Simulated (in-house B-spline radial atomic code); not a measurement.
# Rf⁶³⁺: excited configurations in jj coupling

How much energy does it take to promote electrons of Rf⁶³⁺ to other shells? Each configuration is solved by itself and compared with the reference.

The numbers are computed with in-house B-spline radial atomic code version 1 (Dirac-Hartree-Fock, average of configuration, Fermi nucleus, basis-set limit), except any that are marked as measured or tabulated.

### Step 1. The system

```
element       : rutherfordium (Z = 104)
charge        : +63
electrons     : 41
configuration : 1s2 2s2 2p6 3s2 3p6 3d10 4s2 4p6 4d-4 4d+1
Hamiltonian   : Dirac-Coulomb
nucleus       : Fermi, rms radius 5.953 fm
```

In configurations, a minus sign after the shell means j = l − 1/2 and a plus sign j = l + 1/2; the count of electrons follows.

Settings, as recorded:

```ini
Z = 104
electrons = 41.0
configuration = 1s2 2s2 2p6 3s2 3p6 3d10 4s2 4p6 4d-4 4d+1
hamiltonian = dirac
method = hf
spin_polarised = False
nucleus = fermi
rms_radius = 5.953235317554127
mass_number = 267
atomic_mass = 267.121787
speed_of_light = 137.035999084
```

From the earlier run of the reference: total energy -35430.615273 hartree. Levels, eight at most:

```csv
orbital,occupation,energy (eV),<r> (bohr)
3p3/2,4,-9660.61,0.1319
3d3/2,4,-9000.26,0.1129
3d5/2,6,-8660.84,0.1188
4s1/2,2,-5502.47,0.2440
4p1/2,2,-5305.23,0.2388
4p3/2,4,-4694.57,0.2687
4d3/2,4,-4405.13,0.2558
4d5/2,1,-4291.06,0.2637
```

### Step 2. Configuration 1s2 2s2 2p6 3s2 3p6 3d10 4s2 4p-2 4p+3 4d-2 4d+3 6g-1

Settings: those of step 1 with these lines changed.

```diff
@@ -2,3 +2,3 @@
 electrons = 41.0
-configuration = 1s2 2s2 2p6 3s2 3p6 3d10 4s2 4p6 4d-4 4d+1
+configuration = 1s2 2s2 2p6 3s2 3p6 3d10 4s2 4p-2 4p+3 4d-2 4d+3 6g-1
 hamiltonian = dirac
```

The program writes no log. Results of the run, from its result record (rounded, main fields):

```text
status: converged
scf [iteration, energy, orbital gradient]:
  - [1, -35120.6304992, 16.4]
  - [2, -35304.7539055, 1.83]
  - [3, -35307.5226771, 0.785]
  - [4, -35308.0443713, 0.339]
  - [5, -35308.1624506, 0.0464]
  - [6, -35308.1646803, 0.000367]
  - [7, -35308.1646804, 5.21e-06]
  - [8, -35308.1646804, 6.28e-08]
energy [hartree]: {"total": -35308.1646804, "kinetic": 47821.8458175, "nuclear": -88928.038984, "coulomb": 6219.06406036, "exact_exchange": -421.035574291}
breit [hartree]: {"gaunt": 63.5956, "retardation": -6.401921, "frequency_dependence": -1.793846}
qed [hartree]: {"self_energy": 59.18756, "uehling": -18.23085, "wichmann_kroll": 1.095655}
recoil [hartree]: 0.04046999
total_with_corrections [hartree]: -35210.6720116
orbitals [hartree, bohr; first row names the columns]:
  - ["name", "occ", "eps", "<r>"]
  - ["1s1/2", 2.0, -5949.3566, 0.011244]
  - ["2s1/2", 2.0, -1286.9991, 0.046202]
  - ["2p1/2", 2.0, -1250.8061, 0.03665]
  - ["2p3/2", 4.0, -985.84461, 0.048593]
  - ["3s1/2", 2.0, -438.8546, 0.11999]
  - ["3p1/2", 2.0, -422.56331, 0.11173]
  - ["3p3/2", 4.0, -357.23263, 0.13197]
  - ["3d3/2", 4.0, -332.89559, 0.11296]
  - ["3d5/2", 6.0, -320.73046, 0.11864]
  - ["4s1/2", 2.0, -203.58151, 0.24336]
  - ["4p1/2", 2.0, -196.01576, 0.23816]
  - ["4p3/2", 3.0, -174.27181, 0.26762]
  - ["4d3/2", 2.0, -163.38453, 0.25467]
  - ["4d5/2", 3.0, -159.12281, 0.26255]
  - ["6g7/2", 1.0, -58.55526, 0.65913]
sum_r [bohr^k]: {"-1": 855.502, "1": 6.259623, "2": 1.705953}
energy_minus_base [hartree]: 122.450592
energy_minus_base_with_corrections [hartree]: 122.092407
```

Wall time 0.64 s (1 thread, shared host).

energy_minus_base is the energy less that of the reference run.

### Step 3. Run with 1s2 2s2 2p6 3s2 3p6 3d10 4s2 4p6 4d-2 4d+2 6p+1

Settings: those of step 2 with these lines changed.

```diff
@@ -2,3 +2,3 @@
 electrons = 41.0
-configuration = 1s2 2s2 2p6 3s2 3p6 3d10 4s2 4p-2 4p+3 4d-2 4d+3 6g-1
+configuration = 1s2 2s2 2p6 3s2 3p6 3d10 4s2 4p6 4d-2 4d+2 6p+1
 hamiltonian = dirac
```

Main fields:

```text
status: converged
scf [iteration, energy, orbital gradient]:
  - [1, -35144.9832954, 16.5]
  - [2, -35329.400855, 1.84]
  - [3, -35332.1679046, 0.786]
  - [4, -35332.690197, 0.34]
  - [5, -35332.8086573, 0.0465]
  - [6, -35332.8108725, 0.000282]
  - [7, -35332.8108726, 5.48e-06]
  - [8, -35332.8108726, 5.86e-08]
energy [hartree]: {"total": -35332.8108726, "kinetic": 47859.8645462, "nuclear": -88987.6503891, "coulomb": 6218.91787562, "exact_exchange": -423.942905326}
breit [hartree]: {"gaunt": 63.79608, "retardation": -6.436531, "frequency_dependence": -1.829566}
qed [hartree]: {"self_energy": 59.23908, "uehling": -18.23056, "wichmann_kroll": 1.095713}
recoil [hartree]: 0.04052724
total_with_corrections [hartree]: -35235.1361327
orbitals [hartree, bohr; first row names the columns]:
  - ["name", "occ", "eps", "<r>"]
  - ["1s1/2", 2.0, -5948.9018, 0.011245]
  - ["2s1/2", 2.0, -1286.9582, 0.046207]
  - ["2p1/2", 2.0, -1250.671, 0.036656]
  - ["2p3/2", 4.0, -985.82941, 0.048593]
  - ["3s1/2", 2.0, -439.01155, 0.11998]
  - ["3p1/2", 2.0, -422.67461, 0.11173]
  - ["3p3/2", 4.0, -357.42748, 0.13182]
  - ["3d3/2", 4.0, -333.02979, 0.11296]
  - ["3d5/2", 6.0, -320.82262, 0.11866]
  - ["4s1/2", 2.0, -203.91193, 0.24336]
  - ["4p1/2", 2.0, -196.19688, 0.23815]
  - ["4p3/2", 4.0, -174.26654, 0.26773]
  - ["4d3/2", 2.0, -163.53637, 0.25463]
  - ["4d5/2", 2.0, -159.39929, 0.26248]
  - ["6p3/2", 1.0, -68.164103, 0.69147]
sum_r [bohr^k]: {"-1": 856.0752, "1": 6.296766, "2": 1.752145}
energy_minus_base [hartree]: 97.8044003
energy_minus_base_with_corrections [hartree]: 97.6282859
```

Run time: 0.49 s. Hardware: 1 thread, shared host.

### Step 4. Run with 1s2 2s2 2p6 3s2 3p6 3d10 4s2 4p6 4d-2 4d+2 6d+1

Settings: those of step 3 with these lines changed.

```diff
@@ -2,3 +2,3 @@
 electrons = 41.0
-configuration = 1s2 2s2 2p6 3s2 3p6 3d10 4s2 4p6 4d-2 4d+2 6p+1
+configuration = 1s2 2s2 2p6 3s2 3p6 3d10 4s2 4p6 4d-2 4d+2 6d+1
 hamiltonian = dirac
```

Main fields:

```text
status: converged
scf [iteration, energy, orbital gradient]:
  - [1, -35141.4673359, 16.4]
  - [2, -35325.7147823, 1.83]
  - [3, -35328.3045304, 0.786]
  - [4, -35328.79781, 0.341]
  - [5, -35328.9111408, 0.0453]
  - [6, -35328.9131301, 0.000262]
  - [7, -35328.9131301, 5.59e-06]
  - [8, -35328.9131301, 7.27e-08]
energy [hartree]: {"total": -35328.9131301, "kinetic": 47853.3600706, "nuclear": -88977.0005796, "coulomb": 6218.5791179, "exact_exchange": -423.851738958}
breit [hartree]: {"gaunt": 63.76506, "retardation": -6.431555, "frequency_dependence": -1.822814}
qed [hartree]: {"self_energy": 59.22939, "uehling": -18.23045, "wichmann_kroll": 1.095692}
recoil [hartree]: 0.04049493
total_with_corrections [hartree]: -35231.2673176
orbitals [hartree, bohr; first row names the columns]:
  - ["name", "occ", "eps", "<r>"]
  - ["1s1/2", 2.0, -5948.9795, 0.011244]
  - ["2s1/2", 2.0, -1286.9653, 0.046206]
  - ["2p1/2", 2.0, -1250.6914, 0.036655]
  - ["2p3/2", 4.0, -985.8341, 0.048593]
  - ["3s1/2", 2.0, -439.00701, 0.11998]
  - ["3p1/2", 2.0, -422.67381, 0.11174]
  - ["3p3/2", 4.0, -357.42121, 0.13183]
  - ["3d3/2", 4.0, -333.02345, 0.11297]
  - ["3d5/2", 6.0, -320.82527, 0.11866]
  - ["4s1/2", 2.0, -203.91349, 0.24338]
  - ["4p1/2", 2.0, -196.20382, 0.23816]
  - ["4p3/2", 4.0, -174.26556, 0.26777]
  - ["4d3/2", 2.0, -163.54399, 0.25464]
  - ["4d5/2", 2.0, -159.41667, 0.26239]
  - ["6d5/2", 1.0, -64.266797, 0.70277]
sum_r [bohr^k]: {"-1": 855.9728, "1": 6.308199, "2": 1.773286}
energy_minus_base [hartree]: 101.702143
energy_minus_base_with_corrections [hartree]: 101.497101
```

It took 0.49 s on 1 thread, shared host.

### Step 5. Run with 1s2 2s2 2p6 3s2 3p6 3d10 4s2 4p-1 4p+4 4d-1 4d+4 4f+1

Settings: those of step 4 with these lines changed.

```diff
@@ -2,3 +2,3 @@
 electrons = 41.0
-configuration = 1s2 2s2 2p6 3s2 3p6 3d10 4s2 4p6 4d-2 4d+2 6d+1
+configuration = 1s2 2s2 2p6 3s2 3p6 3d10 4s2 4p-1 4p+4 4d-1 4d+4 4f+1
 hamiltonian = dirac
```

Main fields:

```text
status: converged
scf [iteration, energy, orbital gradient]:
  - [1, -35179.4295206, 16.5]
  - [2, -35364.975181, 1.85]
  - [3, -35367.9644644, 0.797]
  - [4, -35368.5214881, 0.343]
  - [5, -35368.6458217, 0.0483]
  - [6, -35368.6483165, 0.000325]
  - [7, -35368.6483166, 5.43e-06]
  - [8, -35368.6483166, 5.61e-08]
energy [hartree]: {"total": -35368.6483166, "kinetic": 47802.4298719, "nuclear": -89039.158669, "coulomb": 6291.84883795, "exact_exchange": -423.768357541}
breit [hartree]: {"gaunt": 63.39811, "retardation": -6.417427, "frequency_dependence": -1.839768}
qed [hartree]: {"self_energy": 59.16815, "uehling": -18.20387, "wichmann_kroll": 1.09378}
recoil [hartree]: 0.04062575
total_with_corrections [hartree]: -35271.4087167
orbitals [hartree, bohr; first row names the columns]:
  - ["name", "occ", "eps", "<r>"]
  - ["1s1/2", 2.0, -5947.9338, 0.011244]
  - ["2s1/2", 2.0, -1285.1083, 0.046197]
  - ["2p1/2", 2.0, -1248.7359, 0.036649]
  - ["2p3/2", 4.0, -984.03444, 0.048583]
  - ["3s1/2", 2.0, -436.89267, 0.12]
  - ["3p1/2", 2.0, -420.34398, 0.11187]
  - ["3p3/2", 4.0, -355.4102, 0.13191]
  - ["3d3/2", 4.0, -330.7105, 0.11301]
  - ["3d5/2", 6.0, -318.91001, 0.11873]
  - ["4s1/2", 2.0, -202.065, 0.24401]
  - ["4p1/2", 1.0, -194.3686, 0.23863]
  - ["4p3/2", 4.0, -172.9935, 0.26848]
  - ["4d3/2", 1.0, -161.60554, 0.25575]
  - ["4d5/2", 4.0, -157.96882, 0.26339]
  - ["4f7/2", 1.0, -144.50445, 0.23889]
sum_r [bohr^k]: {"-1": 856.57, "1": 5.887082, "2": 1.305871}
energy_minus_base [hartree]: 61.9669563
energy_minus_base_with_corrections [hartree]: 61.3557019
```

It took 0.53 s on 1 thread, shared host.

### Step 6. 1s2 2s2 2p6 3s2 3p6 3d-3 3d+6 4s2 4p6 4d+5 6g+1

Settings: those of step 5 with these lines changed.

```diff
@@ -2,3 +2,3 @@
 electrons = 41.0
-configuration = 1s2 2s2 2p6 3s2 3p6 3d10 4s2 4p-1 4p+4 4d-1 4d+4 4f+1
+configuration = 1s2 2s2 2p6 3s2 3p6 3d-3 3d+6 4s2 4p6 4d+5 6g+1
 hamiltonian = dirac
```

Main fields:

```text
status: converged
scf [iteration, energy, orbital gradient]:
  - [1, -34954.3668105, 17.3]
  - [2, -35139.9411499, 1.76]
  - [3, -35142.1628004, 0.764]
  - [4, -35142.5931962, 0.334]
  - [5, -35142.6950002, 0.0412]
  - [6, -35142.6965091, 0.000278]
  - [7, -35142.6965092, 5.14e-06]
  - [8, -35142.6965092, 8.11e-08]
energy [hartree]: {"total": -35142.6965092, "kinetic": 47634.0556051, "nuclear": -88462.5665741, "coulomb": 6103.87074266, "exact_exchange": -418.056282891}
breit [hartree]: {"gaunt": 63.133, "retardation": -6.385265, "frequency_dependence": -1.835136}
qed [hartree]: {"self_energy": 59.28958, "uehling": -18.23973, "wichmann_kroll": 1.09624}
recoil [hartree]: 0.04055072
total_with_corrections [hartree]: -35045.5972674
orbitals [hartree, bohr; first row names the columns]:
  - ["name", "occ", "eps", "<r>"]
  - ["1s1/2", 2.0, -5954.0404, 0.011245]
  - ["2s1/2", 2.0, -1291.7022, 0.046186]
  - ["2p1/2", 2.0, -1255.2078, 0.036626]
  - ["2p3/2", 4.0, -990.73116, 0.048564]
  - ["3s1/2", 2.0, -441.80118, 0.11967]
  - ["3p1/2", 2.0, -425.18572, 0.11142]
  - ["3p3/2", 4.0, -360.0643, 0.1314]
  - ["3d3/2", 3.0, -335.8954, 0.11249]
  - ["3d5/2", 6.0, -324.0863, 0.11806]
  - ["4s1/2", 2.0, -204.96162, 0.24242]
  - ["4p1/2", 2.0, -196.64605, 0.23711]
  - ["4p3/2", 4.0, -175.49896, 0.26641]
  - ["4d5/2", 5.0, -160.37043, 0.26096]
  - ["6g9/2", 1.0, -58.558305, 0.65953]
sum_r [bohr^k]: {"-1": 851.0265, "1": 6.405042, "2": 1.769296}
energy_minus_base [hartree]: 287.918764
energy_minus_base_with_corrections [hartree]: 287.167151
```

It took 0.54 s on 1 thread, shared host.

### Step 7. Configuration 1s2 2s2 2p6 3s2 3p6 3d10 4s2 4p6 4d-3 4d+2

Settings: those of step 6 with these lines changed.

```diff
@@ -2,3 +2,3 @@
 electrons = 41.0
-configuration = 1s2 2s2 2p6 3s2 3p6 3d-3 3d+6 4s2 4p6 4d+5 6g+1
+configuration = 1s2 2s2 2p6 3s2 3p6 3d10 4s2 4p6 4d-3 4d+2
 hamiltonian = dirac
```

Main fields:

```text
status: converged
scf [iteration, energy, orbital gradient]:
  - [1, -35241.8935159, 17.0]
  - [2, -35423.1990843, 1.86]
  - [3, -35425.8735072, 0.798]
  - [4, -35426.3787504, 0.343]
  - [5, -35426.4937677, 0.0472]
  - [6, -35426.4958675, 0.000311]
  - [7, -35426.4958676, 5.75e-06]
  - [8, -35426.4958676, 7.44e-08]
energy [hartree]: {"total": -35426.4958676, "kinetic": 47957.7007847, "nuclear": -89267.6661015, "coulomb": 6312.38532668, "exact_exchange": -428.915877492}
breit [hartree]: {"gaunt": 63.93554, "retardation": -6.452608, "frequency_dependence": -1.820265}
qed [hartree]: {"self_energy": 59.21603, "uehling": -18.22734, "wichmann_kroll": 1.095507}
recoil [hartree]: 0.04050812
total_with_corrections [hartree]: -35328.708496
orbitals [hartree, bohr; first row names the columns]:
  - ["name", "occ", "eps", "<r>"]
  - ["1s1/2", 2.0, -5946.1459, 0.011244]
  - ["2s1/2", 2.0, -1284.2202, 0.046211]
  - ["2p1/2", 2.0, -1247.9687, 0.036661]
  - ["2p3/2", 4.0, -983.07059, 0.048601]
  - ["3s1/2", 2.0, -436.66278, 0.12005]
  - ["3p1/2", 2.0, -420.31289, 0.11181]
  - ["3p3/2", 4.0, -355.12813, 0.13195]
  - ["3d3/2", 4.0, -330.73737, 0.11306]
  - ["3d5/2", 6.0, -318.44575, 0.11879]
  - ["4s1/2", 2.0, -202.26237, 0.24398]
  - ["4p1/2", 2.0, -194.73663, 0.23881]
  - ["4p3/2", 4.0, -172.69302, 0.26863]
  - ["4d3/2", 3.0, -161.89818, 0.25564]
  - ["4d5/2", 2.0, -157.76101, 0.26358]
sum_r [bohr^k]: {"-1": 858.7676, "1": 5.873348, "2": 1.298554}
energy_minus_base [hartree]: 4.11940531
energy_minus_base_with_corrections [hartree]: 4.05592265
```

Wall time 0.42 s (1 thread, shared host).

### Step 8. Configuration 1s2 2s2 2p6 3s2 3p6 3d10 4s2 4p6 4d-2 4d+3

Settings: those of step 7 with these lines changed.

```diff
@@ -2,3 +2,3 @@
 electrons = 41.0
-configuration = 1s2 2s2 2p6 3s2 3p6 3d10 4s2 4p6 4d-3 4d+2
+configuration = 1s2 2s2 2p6 3s2 3p6 3d10 4s2 4p6 4d-2 4d+3
 hamiltonian = dirac
```

Main fields:

```text
status: converged
scf [iteration, energy, orbital gradient]:
  - [1, -35237.4157609, 16.4]
  - [2, -35419.0718139, 1.82]
  - [3, -35421.7989284, 0.781]
  - [4, -35422.3129106, 0.337]
  - [5, -35422.4294438, 0.046]
  - [6, -35422.4316182, 0.000275]
  - [7, -35422.4316183, 5.73e-06]
  - [8, -35422.4316183, 6.83e-08]
energy [hartree]: {"total": -35422.4316183, "kinetic": 47945.1863006, "nuclear": -89247.1879198, "coulomb": 6307.42327827, "exact_exchange": -427.853277378}
breit [hartree]: {"gaunt": 63.87408, "retardation": -6.452488, "frequency_dependence": -1.823523}
qed [hartree]: {"self_energy": 59.22523, "uehling": -18.22767, "wichmann_kroll": 1.095526}
recoil [hartree]: 0.04050313
total_with_corrections [hartree]: -35324.6999654
orbitals [hartree, bohr; first row names the columns]:
  - ["name", "occ", "eps", "<r>"]
  - ["1s1/2", 2.0, -5946.3459, 0.011244]
  - ["2s1/2", 2.0, -1284.3779, 0.04621]
  - ["2p1/2", 2.0, -1248.0597, 0.036658]
  - ["2p3/2", 4.0, -983.28001, 0.0486]
  - ["3s1/2", 2.0, -436.75886, 0.12005]
  - ["3p1/2", 2.0, -420.38182, 0.1118]
  - ["3p3/2", 4.0, -355.23511, 0.13195]
  - ["3d3/2", 4.0, -330.72124, 0.11307]
  - ["3d5/2", 6.0, -318.61093, 0.11877]
  - ["4s1/2", 2.0, -202.31244, 0.24395]
  - ["4p1/2", 2.0, -194.5094, 0.23878]
  - ["4p3/2", 4.0, -172.86359, 0.26854]
  - ["4d3/2", 2.0, -161.90998, 0.2556]
  - ["4d5/2", 3.0, -157.82811, 0.26351]
sum_r [bohr^k]: {"-1": 858.5707, "1": 5.880355, "2": 1.302596}
energy_minus_base [hartree]: 8.18365457
energy_minus_base_with_corrections [hartree]: 8.06445331
```

It took 0.42 s on 1 thread, shared host.

### Step 9. Run with 1s2 2s2 2p6 3s2 3p6 3d10 4s2 4p6 4d-1 4d+4

Settings: those of step 8 with these lines changed.

```diff
@@ -2,3 +2,3 @@
 electrons = 41.0
-configuration = 1s2 2s2 2p6 3s2 3p6 3d10 4s2 4p6 4d-2 4d+3
+configuration = 1s2 2s2 2p6 3s2 3p6 3d10 4s2 4p6 4d-1 4d+4
 hamiltonian = dirac
```

Main fields:

```text
status: converged
scf [iteration, energy, orbital gradient]:
  - [1, -35232.984144, 16.5]
  - [2, -35415.1024487, 1.82]
  - [3, -35417.7961035, 0.781]
  - [4, -35418.3047581, 0.339]
  - [5, -35418.4204341, 0.0458]
  - [6, -35418.4225592, 0.000291]
  - [7, -35418.4225593, 5.43e-06]
  - [8, -35418.4225593, 6.5e-08]
energy [hartree]: {"total": -35418.4225593, "kinetic": 47932.7207427, "nuclear": -89226.7769175, "coulomb": 6304.33478345, "exact_exchange": -428.701167978}
breit [hartree]: {"gaunt": 63.82039, "retardation": -6.45237, "frequency_dependence": -1.826789}
qed [hartree]: {"self_energy": 59.23444, "uehling": -18.22801, "wichmann_kroll": 1.095544}
recoil [hartree]: 0.04049815
total_with_corrections [hartree]: -35320.7388539
orbitals [hartree, bohr; first row names the columns]:
  - ["name", "occ", "eps", "<r>"]
  - ["1s1/2", 2.0, -5946.5452, 0.011244]
  - ["2s1/2", 2.0, -1284.5349, 0.046209]
  - ["2p1/2", 2.0, -1248.1501, 0.036654]
  - ["2p3/2", 4.0, -983.48882, 0.048599]
  - ["3s1/2", 2.0, -436.85442, 0.12004]
  - ["3p1/2", 2.0, -420.4502, 0.11179]
  - ["3p3/2", 4.0, -355.34162, 0.13195]
  - ["3d3/2", 4.0, -330.7046, 0.11308]
  - ["3d5/2", 6.0, -318.77566, 0.11875]
  - ["4s1/2", 2.0, -202.36225, 0.24392]
  - ["4p1/2", 2.0, -194.2818, 0.23875]
  - ["4p3/2", 4.0, -173.03397, 0.26844]
  - ["4d3/2", 1.0, -161.92151, 0.25555]
  - ["4d5/2", 4.0, -157.89497, 0.26345]
sum_r [bohr^k]: {"-1": 858.3744, "1": 5.88732, "2": 1.306611}
energy_minus_base [hartree]: 12.1927136
energy_minus_base_with_corrections [hartree]: 12.0255648
```

Wall time 0.48 s (1 thread, shared host).

Radial density 4πr²n(r) and radial functions P(r) = rR(r):

```csv
r (bohr),4πr²n,4p3/2,4d5/2
0.000978,44.91,0.0107,0.0001
0.00140,66.22,0.0204,0.0002
0.00202,94.38,0.0388,0.0005
0.00289,126.0,0.0718,0.0014
0.00415,156.1,0.1310,0.0039
0.00596,174.0,0.2318,0.0104
0.00856,171.3,0.3920,0.0272
0.0123,154.8,0.6193,0.0686
0.0176,153.6,0.8765,0.1624
0.0253,185.5,1.0428,0.3591
0.0363,205.3,0.8657,0.7051
0.0521,172.5,0.1097,1.1650
0.0748,172.4,-1.0054,1.4497
0.107,188.5,-1.4014,0.9848
0.154,103.6,-0.0278,-0.5375
0.221,77.25,1.9536,-2.0485
0.318,47.65,2.0260,-1.9279
0.456,5.325,0.7106,-0.7165
0.655,0.05857,0.0719,-0.0845
0.940,2.830e-05,0.0014,-0.0021
```

Clear maxima of the radial density (full grid of the record): 0.0071, 0.036, 0.090 bohr.

### Step 10. All configurations in order

| net move | configuration | energy above the reference (eV) | with Breit, QED, recoil (eV) | largest <r> (bohr) |
| --- | --- | --- | --- | --- |
| 4d3/2 → 4d5/2 | 1s2 2s2 2p6 3s2 3p6 3d10 4s2 4p6 4d-3 4d+2 | 112.09 | 110.37 | 0.269 |
| 2×4d3/2 → 2×4d5/2 | 1s2 2s2 2p6 3s2 3p6 3d10 4s2 4p6 4d-2 4d+3 | 222.69 | 219.44 | 0.269 |
| 3×4d3/2 → 3×4d5/2 | 1s2 2s2 2p6 3s2 3p6 3d10 4s2 4p6 4d-1 4d+4 | 331.78 | 327.23 | 0.268 |
| 3×4d3/2, 4p1/2 → 3×4d5/2, 4f7/2 | 1s2 2s2 2p6 3s2 3p6 3d10 4s2 4p-1 4p+4 4d-1 4d+4 4f+1 | 1686.21 | 1669.57 | 0.268 |
| 2×4d3/2 → 4d5/2, 6p3/2 | 1s2 2s2 2p6 3s2 3p6 3d10 4s2 4p6 4d-2 4d+2 6p+1 | 2661.39 | 2656.60 | 0.691 |
| 2×4d3/2 → 4d5/2, 6d5/2 | 1s2 2s2 2p6 3s2 3p6 3d10 4s2 4p6 4d-2 4d+2 6d+1 | 2767.46 | 2761.88 | 0.703 |
| 2×4d3/2, 4p3/2 → 2×4d5/2, 6g7/2 | 1s2 2s2 2p6 3s2 3p6 3d10 4s2 4p-2 4p+3 4d-2 4d+3 6g-1 | 3332.05 | 3322.30 | 0.659 |
| 3d3/2, 4×4d3/2 → 4×4d5/2, 6g9/2 | 1s2 2s2 2p6 3s2 3p6 3d-3 3d+6 4s2 4p6 4d+5 6g+1 | 7834.67 | 7814.22 | 0.660 |

The lowest of them is 4d3/2 → 4d5/2 at 112.09 eV and the highest 3d3/2, 4×4d3/2 → 4×4d5/2, 6g9/2 at 7834.67 eV. Koopmans' estimate of the ionisation threshold is 4291.06 eV; 1 configuration exceeds it by over 2 % and could autoionise. Two partly filled shells share a symmetry and can mix in the average, which may lower the energy, for: 2×4d3/2 → 4d5/2, 6d5/2. These are averages over configurations, without correlation, not spectroscopic levels.
